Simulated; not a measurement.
# NaVN2: what a guessed cell relaxes into, part 2 of 2

Where does this trial cell of NaVN2 go when cell and atoms are let free?

DFT PBE, scalar-relativistic, plane waves, PAW. Earlier steps stand in the parts before.

## (4) Full relaxation

The end of the coarse run is made exact in the group found at a tolerance of 0.06 Å and reduced to its primitive cell.

input.yaml reads:

```yaml
crystal:
  lattice:
    - [3.7850333625, 0.0, 0.0]
    - [0.0, 3.7850333625, 0.0]
    - [0.0, 0.0, 3.4635033268]
  atoms:
    - { symbol: Na, position: [0.5, 0.5, 0.5] }
    - { symbol: V, position: [0.0, 0.0, 0.0] }
    - { symbol: "N", position: [0.5, 0.0, 0.0], spin: -0.2 }
    - { symbol: "N", position: [0.0, 0.5, 0.0], spin: -0.2 }
basis:
  ecutwfc: 420
kpoints:
  mp_grid: { grid: [12, 12, 14] }
hamiltonian:
  xc: pbe
scf:
  occupations: { method: gaussian, width: 0.1 }
output:
  forces: true
  stress: true
  eigenvalues: true
  populations: true
  write_density: true
  write_potential: true
  elf: true
  volumetric_format: npy
magnetization:
  spin_polarized: true
relax:
  adjacent_minimum: "off"
  f_tol: 0.01
  max_steps: 80
  cell: { stress_tol: 0.05 }
```

Started as:

```sh
$ dft run input.yaml --threads 1 --pin off --max-ram 2048MiB --backend cpu --events-out ev --progress --plain --runs-dir out
```

Standard output (excerpt; [...] marks lines left out):

```text
Warning: RAYON_NUM_THREADS=1 ignored (pool sized by the plan → 1); use --threads N
[...]
Pseudopotentials: kind: paw
Pseudopotential: Na, paw, valence charge 9, recommended cutoff 420 eV (normal), Na.paw
Pseudopotential: V, paw, valence charge 13, recommended cutoff 420 eV (normal), V.paw
Pseudopotential: N, paw, valence charge 5, recommended cutoff 420 eV (normal), N.paw
Functional definition: PBE
[...]
Crystal: 4 atoms, lattice volume = 49.620 Å³
Basis set: ecut = 420 eV, 995 PW (Γ), exchange–correlation on 54×54×48 points (8 copies of the dense FFT grid, shifted against one another)
Bands: 21, of which v1, the nominal top of the filled ones, is band 16 counted from 1 (15 counted from 0)
Symmetry: 16 space group operations
Space group: P4/mmm (ITA 123), of the structure as read, at distance tolerance 3.7e-5 Å
Magnetic group: BNS 123.339 (UNI 999), of the structure as read, at distance tolerance 3.7e-5 Å
k-points: 224 of 2016
[...]
Starting moments: Σ|m| = 0.4 μB on 2 of 4 sites
[...]
WARN: the starting moments were not kept: the SCF closed with an absolute magnetisation of 9.2e-6 μB, where they sum to 0.4 μB in size (2 sites). That is at most 0.1 of that sum. Measured as dr2_m measures the in/out step, that magnetisation stands 3.0e-11 eV from none, at or under the [...]
--- Stress (GPa, compression-positive) ---
        0.004996       0.000000       0.000000
        0.000000       0.004996       0.000000
        0.000000       0.000000       0.025234
  P = ⅓ Tr σ = 0.0117 GPa (0.117 kbar)
--- Band table (eV; the first three rows and the last of 448) ---
[... band rows left out ...]
[...]
--- Relaxed structure (3 steps of the walk, 3 accepted, 1 SCFs on fresh bases) ---
  F+E_penalty+E_count = -5166.91865798 eV   max|allowed force component| = 1.829e-29 eV/Å   (the final SCF, on the basis selected at the relaxed cell)
  cell:  # Å, volume = 49.7272 Å³
    - [3.7817455540965415, 2.479715554445248e-35, 0.0]
    - [2.479715554445248e-35, 3.7817455540965415, 0.0]
    - [0.0, 0.0, 3.477038435926916]
  atoms:
    - { symbol: Na, position: [0.5, 0.5, 0.49999999999999994] }
    - { symbol: V, position: [3.4783145796405436e-37, -5.217471869460815e-37, 0.0] }
    - { symbol: N, position: [0.5, -2.236059372626061e-37, 0.0] }
    - { symbol: N, position: [3.428624371359964e-36, 0.5, 0.0] }
--- Löwdin populations: 4 sites ---
  site symbol       q [e]    m [muB]
     0     Na      8.3031    -0.0000
     1      V     12.0672    -0.0000
     2      N      5.7590     0.0000
     3      N      5.7590     0.0000
  spilling = 0.003487 (of n_electrons = 32.000000)
```

Wall time 2.4 min (1 thread of Intel Xeon Platinum 8259CL at 2.50GHz (Skylake/Cascade Lake), shared host); peak memory 0.75 GiB.

The steps of the relaxation:

| step | E - E(step 1) (eV/cell) | largest force component (eV/Å) | pressure (GPa) | volume (Å³) |
| --- | --- | --- | --- | --- |
| 1 | 0.0000 | 0.0000 | -0.16 | 49.62 |
| 2 | -0.0001 | 0.0000 | -0.07 | 49.71 |
| 3 | 0.0000 | 0.0000 | 0.00 | 49.73 |
| 4 | -0.0003 | 0.0000 | 0.01 | 49.73 |

Step 1 is the start. Step 4 repeats the geometry before it on a plane-wave basis chosen anew for that cell, so its energy need not be comparable with the rows above.

|  | before | after | change |
| --- | --- | --- | --- |
| a (Å) | 3.785 | 3.782 | -0.1 % |
| b (Å) | 3.785 | 3.782 | -0.1 % |
| c (Å) | 3.464 | 3.477 | +0.4 % |
| volume (Å³/atom) | 12.40 | 12.43 | +0.2 % |
| shortest distance (Å) | 1.893 | 1.891 | -0.1 % |
| space group (0.01 Å) | P4/mmm | P4/mmm | same |

The run keeps the 16 symmetry operations of the start, so it could not have lowered the symmetry.

By site:

```
atom  Löwdin electrons
 Na1              8.30
  V2             12.07
  N3              5.76
  N4              5.76
```

Density in a lattice plane of the grid's cell (edges 3.78 and 3.78 Å, at 0.000 of the third edge), which holds V and N.

Ten even steps from ' ' (0.04 e/Å³) to '@' (16.62 e/Å³):
```
%%##++--..        ....::::::....        ..--++##
++==--::..          ..........          ..::--==
::::....                                  ....::
..                                              
                                                
                                                
....                                          ..
......                                      ....
::::....                                  ....::
::::....                                  ....::
::::....                                  ....::
......                                      ....
....                                          ..
                                                
                                                
..                                              
::::....                                  ....::
++==--::..          ..........          ..::--==
%%##++--..        ....::::::....        ..--++##
@@%%**==..      ....::::::::::....      ..==**%%
```
Columns run along the first of these edges and rows up along the second, over one cell in 24 and 20 even steps from the bottom left corner. Atoms in the plane (fractional): V at (0.00, 1.00), N at (0.50, 1.00), N at (0.00, 0.50).

ELF in the same plane.

Ten even steps from ' ' (0.02) to '@' (0.83):
```
%%@@@@%%**::--##@@@@##==::==##@@@@##--::**%%@@@@
@@@@%%##==::--**@@@@@@##**##@@@@@@**--::==##%%@@
####**==::..::++%%@@@@@@%%@@@@@@%%++::..::==**##
----::::....::==**%%%%%%%%%%%%%%**==::....::::--
==------::::::::==++**######**++==::::::::------
%%######**==--::::::--======--::::::--==**######
@@@@@@@@%%**==::..................::==**%%@@@@@@
##%%@@@@@@%%**--..              ..--**%%@@@@@@%%
--==**%%@@%%**==::              ::==**%%@@%%**==
  ::++##@@%%##==::              ::==##%%@@##++::
--==**%%@@%%**==::              ::==**%%@@%%**==
##%%@@@@@@%%**--..              ..--**%%@@@@@@%%
@@@@@@@@%%**==::..................::==**%%@@@@@@
%%######**==--::::::--======--::::::--==**######
==------::::::::==++**######**++==::::::::------
----::::....::==**%%%%%%%%%%%%%%**==::....::::--
####**==::..::++%%@@@@@@%%@@@@@@%%++::..::==**##
@@@@%%##==::--**@@@@@@##**##@@@@@@**--::==##%%@@
%%@@@@%%**::--##@@@@##==::==##@@@@##--::**%%@@@@
##%%@@%%**--==##@@@@**::  ::**@@@@##==--**%%@@%%
```
Columns run along the first of these edges and rows up along the second, over one cell in 24 and 20 even steps from the bottom left corner. Atoms in the plane (fractional): V at (0.00, 1.00), N at (0.50, 1.00), N at (0.00, 0.50).

Both are smooth fields of the valence electrons: close to the nuclei they are not physical.

Outside the cores ELF peaks at 0.86 beside N, off the lines to its neighbours, 0.6 Å from N; 0.60 between the atoms, 1.7 Å from V.

## (5) Changing settings: mp_grid.grid [18, 18, 21]

input.yaml reads:

```yaml
crystal:
  lattice:
    - [3.7817455541, 0.0, 0.0]
    - [0.0, 3.7817455541, 0.0]
    - [0.0, 0.0, 3.4770384359]
  atoms:
    - { symbol: Na, position: [0.5, 0.5, 0.5] }
    - { symbol: V, position: [0.0, 0.0, 0.0] }
    - { symbol: "N", position: [0.5, 0.0, 0.0], spin: -0.2 }
    - { symbol: "N", position: [0.0, 0.5, 0.0], spin: -0.2 }
basis:
  ecutwfc: 420
kpoints:
  mp_grid: { grid: [18, 18, 21] }
hamiltonian:
  xc: pbe
scf:
  occupations: { method: gaussian, width: 0.1 }
output:
  forces: true
  eigenvalues: true
  stress: true
magnetization:
  spin_polarized: true
```

Started as:

```sh
$ dft run input.yaml --threads 1 --pin off --max-ram 2048MiB --backend cpu --events-out ev --progress --plain --runs-dir out
```

Standard output (excerpt; [...] marks lines left out):

```text
Warning: RAYON_NUM_THREADS=1 ignored (pool sized by the plan → 1); use --threads N
[...]
Pseudopotentials: kind: paw
Pseudopotential: Na, paw, valence charge 9, recommended cutoff 420 eV (normal), Na.paw
Pseudopotential: V, paw, valence charge 13, recommended cutoff 420 eV (normal), V.paw
Pseudopotential: N, paw, valence charge 5, recommended cutoff 420 eV (normal), N.paw
Functional definition: PBE
[...]
Crystal: 4 atoms, lattice volume = 49.727 Å³
Basis set: ecut = 420 eV, 987 PW (Γ), exchange–correlation on 54×54×48 points (8 copies of the dense FFT grid, shifted against one another)
Bands: 21, of which v1, the nominal top of the filled ones, is band 16 counted from 1 (15 counted from 0)
Symmetry: 16 space group operations
Space group: P4/mmm (ITA 123), of the structure as read, at distance tolerance 3.7e-5 Å
Magnetic group: BNS 123.339 (UNI 999), of the structure as read, at distance tolerance 3.7e-5 Å
k-points: 605 of 6804
[...]
Starting moments: Σ|m| = 0.4 μB on 2 of 4 sites
[...]
WARN: the starting moments were not kept: the SCF closed with an absolute magnetisation of 9.6e-6 μB, where they sum to 0.4 μB in size (2 sites). That is at most 0.1 of that sum. Measured as dr2_m measures the in/out step, that magnetisation stands 3.0e-11 eV from none, at or under the [...]
SCF converged after 19 iterations
Magnetization: 0.0000 μB (16.0000 up, 16.0000 down)
Absolute magnetization: 0.0000 μB (∫|ρ↑−ρ↓|, with the PAW one-centre terms)
Spin contamination: 0.0000 ħ² per cell (⟨S²⟩ above its minimum at these occupations)
Per-site moments (μB) at R_I (Å): [(-3.3985668268948135e-9, 1.0595589799649112), (4.13315460257806e-6, 0.779985020533125), (-1.0693629111226338e-6, 0.779985020533125), (-1.0693629109917358e-6, 0.779985020533125)]
Free energy (F): -5166.913641 eV
[...]
E sigma→0 (E₀):  -5166.907258 eV
Entropy (-TS):   -0.012766 eV (-3.192 meV/atom)
Fermi energy:    7.746529 eV
[...]
--- Forces (eV/Å), atoms counted from 1 ---
  atom   1  Na     0.00000000     0.00000000     0.00000000
  atom   2  V     -0.00000000    -0.00000000     0.00000000
  atom   3  N      0.00000000    -0.00000000     0.00000000
  atom   4  N      0.00000000     0.00000000     0.00000000
[...]
--- Stress (GPa, compression-positive) ---
        0.008172       0.000000       0.000000
        0.000000       0.008172       0.000000
        0.000000       0.000000       0.151259
  P = ⅓ Tr σ = 0.0559 GPa (0.559 kbar)
--- Band table (eV; the first three rows and the last of 1210) ---
[... band rows left out ...]
[...]
```

It took 2.2 min on 1 thread of Intel Xeon Platinum 8259CL at 2.50GHz (Skylake/Cascade Lake), shared host; peak memory 1.2 GiB.

```
    run     ending  energy change  pressure (GPa)  gap (eV)  force (eV/Å)  cycles     time
 step 4  converged              0             0.0      0.00          0.00       -  2.4 min
variant  converged  +1.3 meV/atom             0.1      0.00          0.00      19  2.2 min
```

Changing the k-point mesh moves the energy by +1.3 meV/atom. Sampling errors of the energy have no fixed sign.

## (6) What came out

What follows sums up all 2 parts. Changes of volume or cell count from the first structure of part 1.

```
                                                              quantity                                                                      value
                                symmetry at the end (tolerance 0.05 Å)                                               space group P4/mmm (No. 123)
                                                     conventional cell  a = 3.782 Å, b = 3.782 Å, c = 3.477 Å, α = 90.00°, β = 90.00°, γ = 90.00°
                                                                volume                                                              12.43 Å³/atom
energy over the elements (uncorrected; H, N, O, F and Cl as molecules)                                                              -0.01 eV/atom
                                                       gap on the mesh                                                               none (metal)
```

What this shows: The space group P4/mmm (No. 123) is kept, and the volume per atom shrinks by 3.5 % from the first guess. The formation energy of this structure is too near zero to say whether it is bound against the elements. No finished test with a distortion of lower symmetry is shown, so the end may be a saddle point. Other magnetic orders were not searched.
